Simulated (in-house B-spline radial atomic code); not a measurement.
# Ds⁷⁰⁺: excited configurations in jj coupling

Wanted: excitation energies of Ds⁷⁰⁺ as differences of total energies (ΔSCF).

Method: Dirac-Hartree-Fock, average of configuration, Fermi nucleus, basis-set limit. Code: in-house B-spline radial atomic code version 1.

### 1 The system

| Item | Value |
| --- | --- |
| element | darmstadtium (Z = 110) |
| charge | +70 |
| electrons | 40 |
| configuration | 1s2 2s2 2p6 3s2 3p6 3d10 4s2 4p6 4d-4 |
| Hamiltonian | Dirac-Coulomb |
| nucleus | Fermi, rms radius 6.052 fm |

In configurations, a minus sign after the shell means j = l − 1/2 and a plus sign j = l + 1/2; the count of electrons follows.

Input settings:

```ini
Z = 110
electrons = 40.0
configuration = 1s2 2s2 2p6 3s2 3p6 3d10 4s2 4p6 4d-4
hamiltonian = dirac
method = hf
spin_polarised = False
nucleus = fermi
rms_radius = 6.0522139476378785
mass_number = 282
atomic_mass = 282.166174
speed_of_light = 137.035999084
```

This reference run was done before. Its total energy is -40699.376822 hartree, and its levels are (the highest eight at most):

```tsv
orbital	occupation	energy (eV)	<r> (bohr)
3p1/2	2	-13808.5	0.1010
3p3/2	4	-11361.2	0.1228
3d3/2	4	-10648.9	0.1047
3d5/2	6	-10206.5	0.1109
4s1/2	2	-6685.86	0.2216
4p1/2	2	-6471.71	0.2161
4p3/2	4	-5617.36	0.2481
4d3/2	4	-5308.28	0.2351
```

### 2 Configuration 1s2 2s2 2p6 3s2 3p6 3d10 4s2 4p-2 4p+3 4d+4 7d-1

Changes to the settings of step 1:

```diff
@@ -2,3 +2,3 @@
 electrons = 40.0
-configuration = 1s2 2s2 2p6 3s2 3p6 3d10 4s2 4p6 4d-4
+configuration = 1s2 2s2 2p6 3s2 3p6 3d10 4s2 4p-2 4p+3 4d+4 7d-1
 hamiltonian = dirac
```

Main fields of the result record, rounded:

```text
status: converged
iterations: 8
energy [hartree]: {"total": -40527.7857238, "kinetic": 58261.4508065, "nuclear": -104896.13544, "coulomb": 6564.98607958, "exact_exchange": -458.087170211}
breit [hartree]: {"gaunt": 78.38066, "retardation": -7.731216, "frequency_dependence": -2.325731}
qed [hartree]: {"self_energy": 78.50294, "uehling": -27.05481, "wichmann_kroll": 1.692181}
recoil [hartree]: 0.0416424
total_with_corrections [hartree]: -40406.2800686
orbitals [hartree, bohr; first row names the columns]:
  - ["name", "occ", "eps", "<r>"]
  - ["1s1/2", 2.0, -6902.4342, 0.010167]
  - ["2s1/2", 2.0, -1531.5336, 0.041668]
  - ["2p1/2", 2.0, -1493.0252, 0.03255]
  - ["2p3/2", 4.0, -1132.6762, 0.045505]
  - ["3s1/2", 2.0, -528.42209, 0.10898]
  - ["3p1/2", 2.0, -510.72647, 0.10092]
  - ["3p3/2", 4.0, -420.74785, 0.12281]
  - ["3d3/2", 4.0, -394.21618, 0.10478]
  - ["3d5/2", 6.0, -378.68834, 0.11071]
  - ["4s1/2", 2.0, -247.89821, 0.22094]
  - ["4p1/2", 2.0, -239.08225, 0.21536]
  - ["4p3/2", 3.0, -209.25336, 0.24694]
  - ["4d5/2", 4.0, -191.72239, 0.24211]
  - ["7d3/2", 1.0, -57.302145, 0.88803]
sum_r [bohr^k]: {"-1": 954.3403, "1": 5.81507, "2": 1.855487}
energy_minus_base [hartree]: 171.591098
energy_minus_base_with_corrections [hartree]: 171.034551
```

It took 0.44 s on 1 thread, shared host.

energy_minus_base is the energy less that of the reference run.

### 3 1s2 2s2 2p6 3s2 3p6 3d-4 3d+5 4s2 4p6 4d+4 6f+1

Changes to the settings of step 2:

```diff
@@ -2,3 +2,3 @@
 electrons = 40.0
-configuration = 1s2 2s2 2p6 3s2 3p6 3d10 4s2 4p-2 4p+3 4d+4 7d-1
+configuration = 1s2 2s2 2p6 3s2 3p6 3d-4 3d+5 4s2 4p6 4d+4 6f+1
 hamiltonian = dirac
```

From the record:

```text
status: converged
iterations: 8
energy [hartree]: {"total": -40376.7195322, "kinetic": 58133.7382554, "nuclear": -104533.844658, "coulomb": 6474.72950982, "exact_exchange": -451.342639388}
breit [hartree]: {"gaunt": 78.10945, "retardation": -7.709204, "frequency_dependence": -2.360632}
qed [hartree]: {"self_energy": 78.57414, "uehling": -27.06495, "wichmann_kroll": 1.692916}
recoil [hartree]: 0.04172644
total_with_corrections [hartree]: -40255.4360881
orbitals [hartree, bohr; first row names the columns]:
  - ["name", "occ", "eps", "<r>"]
  - ["1s1/2", 2.0, -6905.9347, 0.010168]
  - ["2s1/2", 2.0, -1535.2719, 0.04166]
  - ["2p1/2", 2.0, -1496.7897, 0.032549]
  - ["2p3/2", 4.0, -1136.2969, 0.045477]
  - ["3s1/2", 2.0, -530.74572, 0.10876]
  - ["3p1/2", 2.0, -513.334, 0.10069]
  - ["3p3/2", 4.0, -422.66396, 0.12237]
  - ["3d3/2", 4.0, -396.85148, 0.1044]
  - ["3d5/2", 5.0, -381.17611, 0.11007]
  - ["4s1/2", 2.0, -248.79616, 0.2203]
  - ["4p1/2", 2.0, -239.83409, 0.21461]
  - ["4p3/2", 4.0, -209.69686, 0.24622]
  - ["4d5/2", 4.0, -192.34376, 0.24137]
  - ["6f7/2", 1.0, -74.627521, 0.62848]
sum_r [bohr^k]: {"-1": 951.047, "1": 5.67561, "2": 1.465498}
energy_minus_base [hartree]: 322.65729
energy_minus_base_with_corrections [hartree]: 321.878531
```

It took 0.47 s on 1 thread, shared host.

### 4 Run with 1s2 2s2 2p6 3s2 3p6 3d10 4s2 4p6 4d-2 4d+1 7f-1

Changes to the settings of step 3:

```diff
@@ -2,3 +2,3 @@
 electrons = 40.0
-configuration = 1s2 2s2 2p6 3s2 3p6 3d-4 3d+5 4s2 4p6 4d+4 6f+1
+configuration = 1s2 2s2 2p6 3s2 3p6 3d10 4s2 4p6 4d-2 4d+1 7f-1
 hamiltonian = dirac
```

From the record:

```text
status: converged
iterations: 8
energy [hartree]: {"total": -40553.3106817, "kinetic": 58321.8793007, "nuclear": -104989.098527, "coulomb": 6573.4116535, "exact_exchange": -459.503109083}
breit [hartree]: {"gaunt": 78.66467, "retardation": -7.754891, "frequency_dependence": -2.356072}
qed [hartree]: {"self_energy": 78.53461, "uehling": -27.05371, "wichmann_kroll": 1.692223}
recoil [hartree]: 0.04175466
total_with_corrections [hartree]: -40431.5420905
orbitals [hartree, bohr; first row names the columns]:
  - ["name", "occ", "eps", "<r>"]
  - ["1s1/2", 2.0, -6901.6856, 0.010168]
  - ["2s1/2", 2.0, -1531.2082, 0.041671]
  - ["2p1/2", 2.0, -1492.7547, 0.032559]
  - ["2p3/2", 4.0, -1132.2627, 0.045503]
  - ["3s1/2", 2.0, -528.3015, 0.10898]
  - ["3p1/2", 2.0, -510.64354, 0.10092]
  - ["3p3/2", 4.0, -420.6242, 0.12266]
  - ["3d3/2", 4.0, -394.34449, 0.10475]
  - ["3d5/2", 6.0, -378.34691, 0.11074]
  - ["4s1/2", 2.0, -248.0071, 0.22103]
  - ["4p1/2", 2.0, -239.65081, 0.21546]
  - ["4p3/2", 4.0, -208.74722, 0.24725]
  - ["4d3/2", 2.0, -197.32196, 0.23407]
  - ["4d5/2", 1.0, -191.75309, 0.2422]
  - ["7f5/2", 1.0, -54.506586, 0.89149]
sum_r [bohr^k]: {"-1": 955.1853, "1": 5.808521, "2": 1.862469}
energy_minus_base [hartree]: 146.06614
energy_minus_base_with_corrections [hartree]: 145.772529
```

It took 0.51 s on 1 thread, shared host.

### 5 Run with 1s2 2s2 2p6 3s2 3p6 3d-4 3d+5 4s2 4p6 4d-4 6g-1

Changes to the settings of step 4:

```diff
@@ -2,3 +2,3 @@
 electrons = 40.0
-configuration = 1s2 2s2 2p6 3s2 3p6 3d10 4s2 4p6 4d-2 4d+1 7f-1
+configuration = 1s2 2s2 2p6 3s2 3p6 3d-4 3d+5 4s2 4p6 4d-4 6g-1
 hamiltonian = dirac
```

From the record:

```text
status: converged
iterations: 8
energy [hartree]: {"total": -40396.6602366, "kinetic": 58200.6158051, "nuclear": -104640.202627, "coulomb": 6498.07973988, "exact_exchange": -455.153154452}
breit [hartree]: {"gaunt": 78.43639, "retardation": -7.707459, "frequency_dependence": -2.343057}
qed [hartree]: {"self_energy": 78.52695, "uehling": -27.06294, "wichmann_kroll": 1.692805}
recoil [hartree]: 0.04180724
total_with_corrections [hartree]: -40275.0757405
orbitals [hartree, bohr; first row names the columns]:
  - ["name", "occ", "eps", "<r>"]
  - ["1s1/2", 2.0, -6904.9541, 0.010168]
  - ["2s1/2", 2.0, -1534.5051, 0.041664]
  - ["2p1/2", 2.0, -1496.2929, 0.032561]
  - ["2p3/2", 4.0, -1135.3095, 0.045481]
  - ["3s1/2", 2.0, -530.24862, 0.10877]
  - ["3p1/2", 2.0, -512.98001, 0.1007]
  - ["3p3/2", 4.0, -422.10679, 0.12235]
  - ["3d3/2", 4.0, -396.87838, 0.10424]
  - ["3d5/2", 5.0, -380.36771, 0.11036]
  - ["4s1/2", 2.0, -248.46122, 0.22039]
  - ["4p1/2", 2.0, -240.71924, 0.21476]
  - ["4p3/2", 4.0, -208.83998, 0.24655]
  - ["4d3/2", 4.0, -197.7437, 0.23321]
  - ["6g7/2", 1.0, -72.059122, 0.59454]
sum_r [bohr^k]: {"-1": 952.0138, "1": 5.611691, "2": 1.400893}
energy_minus_base [hartree]: 302.716585
energy_minus_base_with_corrections [hartree]: 302.238879
```

Run time: 0.46 s. Hardware: 1 thread, shared host.

### 6 1s2 2s2 2p6 3s2 3p6 3d10 4s2 4p6 4d+3 5g+1

Changes to the settings of step 5:

```diff
@@ -2,3 +2,3 @@
 electrons = 40.0
-configuration = 1s2 2s2 2p6 3s2 3p6 3d-4 3d+5 4s2 4p6 4d-4 6g-1
+configuration = 1s2 2s2 2p6 3s2 3p6 3d10 4s2 4p6 4d+3 5g+1
 hamiltonian = dirac
```

From the record:

```text
status: converged
iterations: 8
energy [hartree]: {"total": -40591.3306493, "kinetic": 58335.63786, "nuclear": -105086.077327, "coulomb": 6619.80840448, "exact_exchange": -460.69958627}
breit [hartree]: {"gaunt": 78.50041, "retardation": -7.752149, "frequency_dependence": -2.364587}
qed [hartree]: {"self_energy": 78.55786, "uehling": -27.05461, "wichmann_kroll": 1.692272}
recoil [hartree]: 0.04187801
total_with_corrections [hartree]: -40469.7095731
orbitals [hartree, bohr; first row names the columns]:
  - ["name", "occ", "eps", "<r>"]
  - ["1s1/2", 2.0, -6900.8094, 0.010168]
  - ["2s1/2", 2.0, -1530.2205, 0.041669]
  - ["2p1/2", 2.0, -1491.6354, 0.032553]
  - ["2p3/2", 4.0, -1131.3821, 0.045501]
  - ["3s1/2", 2.0, -527.10495, 0.10896]
  - ["3p1/2", 2.0, -509.38242, 0.10091]
  - ["3p3/2", 4.0, -419.4415, 0.12266]
  - ["3d3/2", 4.0, -392.88789, 0.10475]
  - ["3d5/2", 6.0, -377.30703, 0.1107]
  - ["4s1/2", 2.0, -246.72312, 0.22109]
  - ["4p1/2", 2.0, -237.74916, 0.21549]
  - ["4p3/2", 4.0, -207.77954, 0.24733]
  - ["4d5/2", 3.0, -190.57582, 0.24237]
  - ["5g9/2", 1.0, -103.43799, 0.36883]
sum_r [bohr^k]: {"-1": 956.067, "1": 5.302716, "2": 1.121542}
energy_minus_base [hartree]: 108.046173
energy_minus_base_with_corrections [hartree]: 107.605046
```

It took 0.45 s on 1 thread, shared host.

### 7 1s2 2s2 2p6 3s2 3p6 3d10 4s2 4p6 4d-2 4d+2

Changes to the settings of step 6:

```diff
@@ -2,3 +2,3 @@
 electrons = 40.0
-configuration = 1s2 2s2 2p6 3s2 3p6 3d10 4s2 4p6 4d+3 5g+1
+configuration = 1s2 2s2 2p6 3s2 3p6 3d10 4s2 4p6 4d-2 4d+2
 hamiltonian = dirac
```

From the record:

```text
status: converged
iterations: 8
energy [hartree]: {"total": -40688.3912067, "kinetic": 58455.1082786, "nuclear": -105367.296337, "coulomb": 6686.9833321, "exact_exchange": -463.186480232}
breit [hartree]: {"gaunt": 78.83225, "retardation": -7.789609, "frequency_dependence": -2.358181}
qed [hartree]: {"self_energy": 78.53223, "uehling": -27.04902, "wichmann_kroll": 1.691932}
recoil [hartree]: 0.0417617
total_with_corrections [hartree]: -40566.4898462
orbitals [hartree, bohr; first row names the columns]:
  - ["name", "occ", "eps", "<r>"]
  - ["1s1/2", 2.0, -6898.2011, 0.010168]
  - ["2s1/2", 2.0, -1527.8031, 0.041675]
  - ["2p1/2", 2.0, -1489.2829, 0.032562]
  - ["2p3/2", 4.0, -1128.9164, 0.045512]
  - ["3s1/2", 2.0, -525.358, 0.10904]
  - ["3p1/2", 2.0, -507.63199, 0.10099]
  - ["3p3/2", 4.0, -417.77853, 0.12278]
  - ["3d3/2", 4.0, -391.32974, 0.10486]
  - ["3d5/2", 6.0, -375.46927, 0.11085]
  - ["4s1/2", 2.0, -245.82705, 0.22153]
  - ["4p1/2", 2.0, -237.35735, 0.216]
  - ["4p3/2", 4.0, -206.81671, 0.24797]
  - ["4d3/2", 2.0, -195.11745, 0.23493]
  - ["4d5/2", 2.0, -189.62756, 0.24313]
sum_r [bohr^k]: {"-1": 958.6234, "1": 5.169593, "2": 1.0356}
energy_minus_base [hartree]: 10.9856153
energy_minus_base_with_corrections [hartree]: 10.8247731
```

Run time: 0.38 s. Hardware: 1 thread, shared host.

### 8 1s2 2s2 2p6 3s2 3p6 3d10 4s2 4p6 4d-1 4d+3

Changes to the settings of step 7:

```diff
@@ -2,3 +2,3 @@
 electrons = 40.0
-configuration = 1s2 2s2 2p6 3s2 3p6 3d10 4s2 4p6 4d-2 4d+2
+configuration = 1s2 2s2 2p6 3s2 3p6 3d10 4s2 4p6 4d-1 4d+3
 hamiltonian = dirac
```

From the record:

```text
status: converged
iterations: 8
energy [hartree]: {"total": -40682.9871843, "kinetic": 58438.3078656, "nuclear": -105340.257116, "coulomb": 6682.29282034, "exact_exchange": -463.33075464}
breit [hartree]: {"gaunt": 78.75983, "retardation": -7.789527, "frequency_dependence": -2.362503}
qed [hartree]: {"self_energy": 78.54392, "uehling": -27.0496, "wichmann_kroll": 1.691965}
recoil [hartree]: 0.0417554
total_with_corrections [hartree]: -40561.1513451
orbitals [hartree, bohr; first row names the columns]:
  - ["name", "occ", "eps", "<r>"]
  - ["1s1/2", 2.0, -6898.4512, 0.010168]
  - ["2s1/2", 2.0, -1528.0021, 0.041674]
  - ["2p1/2", 2.0, -1489.4153, 0.032559]
  - ["2p3/2", 4.0, -1129.1695, 0.045511]
  - ["3s1/2", 2.0, -525.47808, 0.10903]
  - ["3p1/2", 2.0, -507.72003, 0.10098]
  - ["3p3/2", 4.0, -417.90809, 0.12278]
  - ["3d3/2", 4.0, -391.3244, 0.10486]
  - ["3d5/2", 6.0, -375.66259, 0.11083]
  - ["4s1/2", 2.0, -245.88969, 0.2215]
  - ["4p1/2", 2.0, -237.11993, 0.21595]
  - ["4p3/2", 4.0, -207.00759, 0.24788]
  - ["4d3/2", 1.0, -195.13757, 0.23489]
  - ["4d5/2", 3.0, -189.70703, 0.24306]
sum_r [bohr^k]: {"-1": 958.3776, "1": 5.176927, "2": 1.039492}
energy_minus_base [hartree]: 16.3896377
energy_minus_base_with_corrections [hartree]: 16.1632742
```

Wall time 0.38 s (1 thread, shared host).

### 9 Configuration 1s2 2s2 2p6 3s2 3p6 3d10 4s2 4p6 4d-3 4d+1

Changes to the settings of step 8:

```diff
@@ -2,3 +2,3 @@
 electrons = 40.0
-configuration = 1s2 2s2 2p6 3s2 3p6 3d10 4s2 4p6 4d-1 4d+3
+configuration = 1s2 2s2 2p6 3s2 3p6 3d10 4s2 4p6 4d-3 4d+1
 hamiltonian = dirac
```

From the record:

```text
status: converged
iterations: 8
energy [hartree]: {"total": -40693.8544323, "kinetic": 58471.9584027, "nuclear": -105394.403028, "coulomb": 6693.70802545, "exact_exchange": -465.117832085}
breit [hartree]: {"gaunt": 78.91461, "retardation": -7.789692, "frequency_dependence": -2.353869}
qed [hartree]: {"self_energy": 78.52055, "uehling": -27.04844, "wichmann_kroll": 1.691899}
recoil [hartree]: 0.04176802
total_with_corrections [hartree]: -40571.8776141
orbitals [hartree, bohr; first row names the columns]:
  - ["name", "occ", "eps", "<r>"]
  - ["1s1/2", 2.0, -6897.9504, 0.010168]
  - ["2s1/2", 2.0, -1527.6035, 0.041677]
  - ["2p1/2", 2.0, -1489.1497, 0.032565]
  - ["2p3/2", 4.0, -1128.6628, 0.045513]
  - ["3s1/2", 2.0, -525.23741, 0.10904]
  - ["3p1/2", 2.0, -507.54341, 0.10099]
  - ["3p3/2", 4.0, -417.64852, 0.12278]
  - ["3d3/2", 4.0, -391.33457, 0.10485]
  - ["3d5/2", 6.0, -375.27553, 0.11087]
  - ["4s1/2", 2.0, -245.76415, 0.22156]
  - ["4p1/2", 2.0, -237.59438, 0.21604]
  - ["4p3/2", 4.0, -206.62563, 0.24805]
  - ["4d3/2", 3.0, -195.09706, 0.23498]
  - ["4d5/2", 1.0, -189.54786, 0.24319]
sum_r [bohr^k]: {"-1": 958.8698, "1": 5.162223, "2": 1.031686}
energy_minus_base [hartree]: 5.52238974
energy_minus_base_with_corrections [hartree]: 5.43700522
```

Wall time 0.37 s (1 thread, shared host).

### 10 Energies above the reference

| net move | configuration | energy above the reference (eV) | with Breit, QED, recoil (eV) | largest <r> (bohr) |
| --- | --- | --- | --- | --- |
| 4d3/2 → 4d5/2 | 1s2 2s2 2p6 3s2 3p6 3d10 4s2 4p6 4d-3 4d+1 | 150.27 | 147.95 | 0.248 |
| 2×4d3/2 → 2×4d5/2 | 1s2 2s2 2p6 3s2 3p6 3d10 4s2 4p6 4d-2 4d+2 | 298.93 | 294.56 | 0.248 |
| 3×4d3/2 → 3×4d5/2 | 1s2 2s2 2p6 3s2 3p6 3d10 4s2 4p6 4d-1 4d+3 | 445.98 | 439.83 | 0.248 |
| 4×4d3/2 → 3×4d5/2, 5g9/2 | 1s2 2s2 2p6 3s2 3p6 3d10 4s2 4p6 4d+3 5g+1 | 2940.09 | 2928.08 | 0.369 |
| 2×4d3/2 → 4d5/2, 7f5/2 | 1s2 2s2 2p6 3s2 3p6 3d10 4s2 4p6 4d-2 4d+1 7f-1 | 3974.66 | 3966.67 | 0.891 |
| 4×4d3/2, 4p3/2 → 4×4d5/2, 7d3/2 | 1s2 2s2 2p6 3s2 3p6 3d10 4s2 4p-2 4p+3 4d+4 7d-1 | 4669.23 | 4654.09 | 0.888 |
| 3d5/2 → 6g7/2 | 1s2 2s2 2p6 3s2 3p6 3d-4 3d+5 4s2 4p6 4d-4 6g-1 | 8237.34 | 8224.34 | 0.595 |
| 3d5/2, 4×4d3/2 → 4×4d5/2, 6f7/2 | 1s2 2s2 2p6 3s2 3p6 3d-4 3d+5 4s2 4p6 4d+4 6f+1 | 8779.95 | 8758.76 | 0.628 |

What this shows: At the bottom stands 4d3/2 → 4d5/2 (150.27 eV), at the top 3d5/2, 4×4d3/2 → 4×4d5/2, 6f7/2 (8779.95 eV). Koopmans' estimate of the ionisation threshold is 5308.28 eV; 2 configurations exceed it by over 2 % and could autoionise. Two partly filled shells share a symmetry and can mix in the average, which may lower the energy, for: 3d5/2, 4×4d3/2 → 4×4d5/2, 6f7/2. These are averages over configurations, without correlation, not spectroscopic levels.
